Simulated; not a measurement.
# YSb: how the settings move a single-point run, part 2 of 2

How sensitive is a single-point run of YSb to its settings? A reference run comes first, then six runs with altered input. The cell is built on a prototype (h-MgO type) and needn't be the phase found in nature.

Reference level DFT, PBE, plane waves, PAW.

### Step 7. Can this result be trusted?

This run ends as converged, with warnings (moment headroom below auto, seeded moment not kept). Its log warns: «the band count 31 (scf.n_extra_bands) hosts the net moment |M| = 0.5000 μB (N_el = 52) but caps the reachable moment at 2·n_bands − N_el = 10.0000 μB ...»

In the input, magnetization.spin_polarized is true; magnetization.initial_magnetization is 0.5. The starting moment is not one that the system holds. In a periodic run it is only a start, and the SCF did not keep it. The run ends with a total moment of 0.00 μB.

The way back: delete magnetization.spin_polarized and magnetization.initial_magnetization (the default then holds).

With the changed spin polarisation the energy stays within 0.5 meV/atom: no moment survives, so both runs end on the same non-magnetic state.

### Step 8. Changed: occupations.method gaussian, occupations.width 0.05

input.yaml reads:

```yaml
crystal:
  lattice:
    - [5.2741048531, 0.0, 0.0]
    - [-2.6370524266, 4.567508785, 0.0]
    - [0.0, 0.0, 6.1353018478]
  atoms:
    - { symbol: "Y", position: [0.3333333333, 0.6666666667, 0.25] }
    - { symbol: "Y", position: [0.6666666667, 0.3333333333, 0.75] }
    - { symbol: Sb, position: [0.6666666667, 0.3333333333, 0.25] }
    - { symbol: Sb, position: [0.3333333333, 0.6666666667, 0.75] }
kpoints:
  mp_grid: { grid: [6, 6, 4] }
hamiltonian:
  xc: pbe
scf:
  occupations: { method: gaussian, width: 0.05 }
  n_extra_bands: 5
output:
  forces: true
  stress: true
  eigenvalues: true
```

Command:

```console
$ dft run input.yaml --threads 4 --pin off --max-ram 3686MiB --backend cpu --events-out ev --progress --plain --runs-dir out
```

Log, cut to the lines that bear on the results:

```text
Warning: RAYON_NUM_THREADS=4 ignored (pool sized by the plan → 4); use --threads N
scf.n_extra_bands = 5 over 26 filled bands (N_el = 52.0): the run solves 31 bands
[...]
Pseudopotentials: kind: paw
Pseudopotential: Y, paw, valence charge 11, recommended cutoff 420 eV (normal), Y.paw
Pseudopotential: Sb, paw, valence charge 15, recommended cutoff 420 eV (normal), Sb.paw
Functional definition: PBE
[...]
Crystal: 4 atoms, lattice volume = 147.796 Å³
Basis set: ecut = 420 eV, 2943 PW (Γ), exchange–correlation on 72×72×90 points (8 copies of the dense FFT grid, shifted against one another)
Bands: 31, of which v1, the nominal top of the filled ones, is band 26 counted from 1 (25 counted from 0)
Symmetry: 24 space group operations
Space group: P63/mmc (ITA 194), of the structure as read, at distance tolerance 5.3e-5 Å
k-points: 21 of 144
[...]
SCF iter   1: F=—  HF=-20670.071157 eV  |F-HF|=—  |Δ(HF+E_count)|=         —  Δρ=1.17e-3  dr2=1.84e-3  ethr=1.77e-3  ⟨swp⟩=6.3  Hψ=2644  notcnv=0
[...]
SCF iter   7: F=-20670.074357 eV  HF=-20670.074357 eV  |F-HF|=1.35e-8  |Δ(HF+E_count)|=   1.80e-7  Δρ=2.96e-6  dr2=1.17e-8  ethr=1.92e-10  ⟨swp⟩=7.7  Hψ=3004  notcnv=0
[...]
SCF converged after 7 iterations
Free energy (F): -20670.074357 eV
[...]
E sigma→0 (E₀):  -20670.074159 eV
Entropy (-TS):   -0.000395 eV (-0.099 meV/atom)
Fermi energy:    7.393654 eV
[...]
--- Forces (eV/Å), atoms counted from 1 ---
  atom   1  Y      0.00000000    -0.00000000     0.00000000
  atom   2  Y     -0.00000000     0.00000000     0.00000000
  atom   3  Sb    -0.00000000     0.00000000     0.00000000
  atom   4  Sb     0.00000000    -0.00000000     0.00000000
[...]
--- Stress (GPa, compression-positive) ---
        0.252746       0.000000       0.000000
       -0.000000       0.252746       0.000000
        0.000000       0.000000      -0.000951
  P = ⅓ Tr σ = 0.1682 GPa (1.682 kbar)
--- Band table (eV; the first three rows and the last of 21) ---
[...]
```

It took 3.2 s on 4 threads of an x86-64 CPU, shared host; peak memory 0.52 GiB.

Changing the smearing hardly moves the energy: 0.0 meV/atom.

### Step 9. Changed: mixing.ndim 30

input.yaml reads:

```yaml
crystal:
  lattice:
    - [5.2741048531, 0.0, 0.0]
    - [-2.6370524266, 4.567508785, 0.0]
    - [0.0, 0.0, 6.1353018478]
  atoms:
    - { symbol: "Y", position: [0.3333333333, 0.6666666667, 0.25] }
    - { symbol: "Y", position: [0.6666666667, 0.3333333333, 0.75] }
    - { symbol: Sb, position: [0.6666666667, 0.3333333333, 0.25] }
    - { symbol: Sb, position: [0.3333333333, 0.6666666667, 0.75] }
kpoints:
  mp_grid: { grid: [6, 6, 4] }
hamiltonian:
  xc: pbe
scf:
  occupations: { method: fermi_dirac, width: 0.02 }
  n_extra_bands: 5
  mixing: { ndim: 30 }
  max_iter: 83
output:
  forces: true
  stress: true
  eigenvalues: true
```

Command:

```console
$ dft run input.yaml --threads 4 --pin off --max-ram 3686MiB --backend cpu --events-out ev --progress --plain --runs-dir out
```

Log, cut to the lines that bear on the results:

```text
Warning: RAYON_NUM_THREADS=4 ignored (pool sized by the plan → 4); use --threads N
scf.n_extra_bands = 5 over 26 filled bands (N_el = 52.0): the run solves 31 bands
[...]
Pseudopotentials: kind: paw
Pseudopotential: Y, paw, valence charge 11, recommended cutoff 420 eV (normal), Y.paw
Pseudopotential: Sb, paw, valence charge 15, recommended cutoff 420 eV (normal), Sb.paw
Functional definition: PBE
[...]
Crystal: 4 atoms, lattice volume = 147.796 Å³
Basis set: ecut = 420 eV, 2943 PW (Γ), exchange–correlation on 72×72×90 points (8 copies of the dense FFT grid, shifted against one another)
Bands: 31, of which v1, the nominal top of the filled ones, is band 26 counted from 1 (25 counted from 0)
Symmetry: 24 space group operations
Space group: P63/mmc (ITA 194), of the structure as read, at distance tolerance 5.3e-5 Å
k-points: 21 of 144
[...]
SCF iter   1: F=—  HF=-20670.071153 eV  |F-HF|=—  |Δ(HF+E_count)|=         —  Δρ=1.17e-3  dr2=1.85e-3  ethr=1.77e-3  ⟨swp⟩=7.1  Hψ=2699  notcnv=0
[...]
SCF iter   6: F=-20670.074354 eV  HF=-20670.074354 eV  |F-HF|=3.97e-8  |Δ(HF+E_count)|=   4.40e-7  Δρ=3.22e-6  dr2=2.04e-8  ethr=1.92e-10  ⟨swp⟩=6.7  Hψ=2911  notcnv=0
[...]
SCF converged after 6 iterations
Free energy (F): -20670.074354 eV
[...]
E sigma→0 (E₀):  -20670.074147 eV
Entropy (-TS):   -0.000413 eV (-0.103 meV/atom)
Fermi energy:    7.394174 eV
[...]
--- Forces (eV/Å), atoms counted from 1 ---
  atom   1  Y      0.00000000    -0.00000000     0.00000000
  atom   2  Y     -0.00000000     0.00000000     0.00000000
  atom   3  Sb     0.00000000     0.00000000     0.00000000
  atom   4  Sb     0.00000000    -0.00000000     0.00000000
[...]
--- Stress (GPa, compression-positive) ---
        0.252457      -0.000000       0.000000
       -0.000000       0.252457       0.000000
        0.000000       0.000000      -0.001385
  P = ⅓ Tr σ = 0.1678 GPa (1.678 kbar)
--- Band table (eV; the first three rows and the last of 21) ---
[...]
```

It took 2.9 s on 4 threads of an x86-64 CPU, shared host; peak memory 0.52 GiB.

The changed mixing doesn't alter the result here (within 0.5 meV/atom).

### Step 10. Changing settings: occupations.width 0.2

input.yaml reads:

```yaml
crystal:
  lattice:
    - [5.2741048531, 0.0, 0.0]
    - [-2.6370524266, 4.567508785, 0.0]
    - [0.0, 0.0, 6.1353018478]
  atoms:
    - { symbol: "Y", position: [0.3333333333, 0.6666666667, 0.25] }
    - { symbol: "Y", position: [0.6666666667, 0.3333333333, 0.75] }
    - { symbol: Sb, position: [0.6666666667, 0.3333333333, 0.25] }
    - { symbol: Sb, position: [0.3333333333, 0.6666666667, 0.75] }
kpoints:
  mp_grid: { grid: [6, 6, 4] }
hamiltonian:
  xc: pbe
scf:
  occupations: { method: fermi_dirac, width: 0.2 }
  n_extra_bands: 5
output:
  forces: true
  stress: true
  eigenvalues: true
```

Command:

```console
$ dft run input.yaml --threads 4 --pin off --max-ram 3686MiB --backend cpu --events-out ev --progress --plain --runs-dir out
```

Log, cut to the lines that bear on the results:

```text
Warning: RAYON_NUM_THREADS=4 ignored (pool sized by the plan → 4); use --threads N
scf.n_extra_bands = 5 over 26 filled bands (N_el = 52.0): the run solves 31 bands
[...]
Pseudopotentials: kind: paw
Pseudopotential: Y, paw, valence charge 11, recommended cutoff 420 eV (normal), Y.paw
Pseudopotential: Sb, paw, valence charge 15, recommended cutoff 420 eV (normal), Sb.paw
Functional definition: PBE
[...]
Crystal: 4 atoms, lattice volume = 147.796 Å³
Basis set: ecut = 420 eV, 2943 PW (Γ), exchange–correlation on 72×72×90 points (8 copies of the dense FFT grid, shifted against one another)
Bands: 31, of which v1, the nominal top of the filled ones, is band 26 counted from 1 (25 counted from 0)
Symmetry: 24 space group operations
Space group: P63/mmc (ITA 194), of the structure as read, at distance tolerance 5.3e-5 Å
k-points: 21 of 144
[...]
SCF iter   1: F=—  HF=-20670.105799 eV  |F-HF|=—  |Δ(HF+E_count)|=         —  Δρ=1.51e-3  dr2=4.35e-3  ethr=1.77e-3  ⟨swp⟩=6.1  Hψ=2532  notcnv=0
[...]
SCF iter   8: F=-20670.108605 eV  HF=-20670.108605 eV  |F-HF|=2.31e-8  |Δ(HF+E_count)|=   1.51e-7  Δρ=2.42e-6  dr2=1.31e-8  ethr=1.92e-10  ⟨swp⟩=6.1  Hψ=2432  notcnv=0
[...]
SCF converged after 8 iterations
Free energy (F): -20670.108605 eV
[...]
E sigma→0 (E₀):  -20670.062360 eV
Entropy (-TS):   -0.092491 eV (-23.123 meV/atom)
Fermi energy:    7.395605 eV
[...]
--- Forces (eV/Å), atoms counted from 1 ---
  atom   1  Y      0.00000000    -0.00000000     0.00000000
  atom   2  Y     -0.00000000     0.00000000     0.00000000
  atom   3  Sb    -0.00000000     0.00000000     0.00000000
  atom   4  Sb     0.00000000    -0.00000000     0.00000000
[...]
--- Stress (GPa, compression-positive) ---
        0.243560      -0.000000       0.000000
       -0.000000       0.243560       0.000000
        0.000000       0.000000      -0.178289
  P = ⅓ Tr σ = 0.1029 GPa (1.029 kbar)
--- Band table (eV; the first three rows and the last of 21) ---
[...]
```

Wall time 3.2 s (4 threads of an x86-64 CPU, shared host); peak memory 0.52 GiB.

Changing the smearing moves the energy by +2.9 meV/atom (σ→0 values).

### Step 11. Comparison

What follows sums up all 2 parts.

```
                                                   run     ending        energy change  pressure (GPa)  gap (eV)  force (eV/Å)  cycles   time
                                             reference  converged                    0             0.2      0.00          0.00       7    4 s
     1: spin_polarized true, initial_magnetization 6.0  converged         0.0 meV/atom             0.2      0.00          0.00      12  8.3 s
                                        2: ecutwfc 750  converged        -0.8 meV/atom             0.2      0.00          0.00       7  7.4 s
     3: spin_polarized true, initial_magnetization 0.5  converged         0.0 meV/atom             0.2      0.00          0.00      11  7.9 s
4: occupations.method gaussian, occupations.width 0.05  converged   0.0 meV/atom (σ→0)             0.2      0.00          0.00       7  3.2 s
                                     5: mixing.ndim 30  converged         0.0 meV/atom             0.2      0.00          0.00       6  2.9 s
                              6: occupations.width 0.2  converged  +2.9 meV/atom (σ→0)             0.1      0.00          0.00       8  3.2 s
```

Times don't compare one to one where runs were asked for different outputs or read a saved state (see the inputs); cycles may leave out searches for a lower state.

Residual by cycle in the longest SCF loop of each run; runs are numbered as in the table. The quantity is the density residual dr2, in eV.

```
cycle  reference    run 1    run 2    run 3    run 4    run 5    run 6
    1    0.00185     4.31  0.00187     1.59  0.00184  0.00185  0.00435
    2    0.00104    0.762  0.00105    0.826  0.00104   4.7e-4  0.00249
    3     1.6e-4    0.521   1.6e-4    0.518   1.6e-4   2.5e-4   1.8e-4
    4     4.0e-5    0.136   4.0e-5    0.112   4.0e-5   6.4e-6   8.7e-5
    5     5.1e-6   0.0185   5.1e-6   0.0149   5.1e-6   8.3e-7   2.0e-5
    6     1.1e-6  0.00482   9.5e-7  0.00338   1.0e-6   2.0e-8   4.0e-6
    7     1.2e-8   3.2e-4   1.1e-8   2.0e-4   1.2e-8        -   1.6e-7
    8          -   2.1e-5        -   1.3e-5        -        -   1.3e-8
    9          -   1.2e-6        -   5.7e-7        -        -        -
   10          -   8.2e-8        -   3.7e-8        -        -        -
   11          -   4.5e-9        -   1.2e-9        -        -        -
   12          -  3.1e-10        -        -        -        -        -
```

**Reading.** Of the variants the dearest is «spin_polarized true, initial_magnetization 6.0» (8.3 s), the cheapest «mixing.ndim 30» (2.9 s), on a shared host.
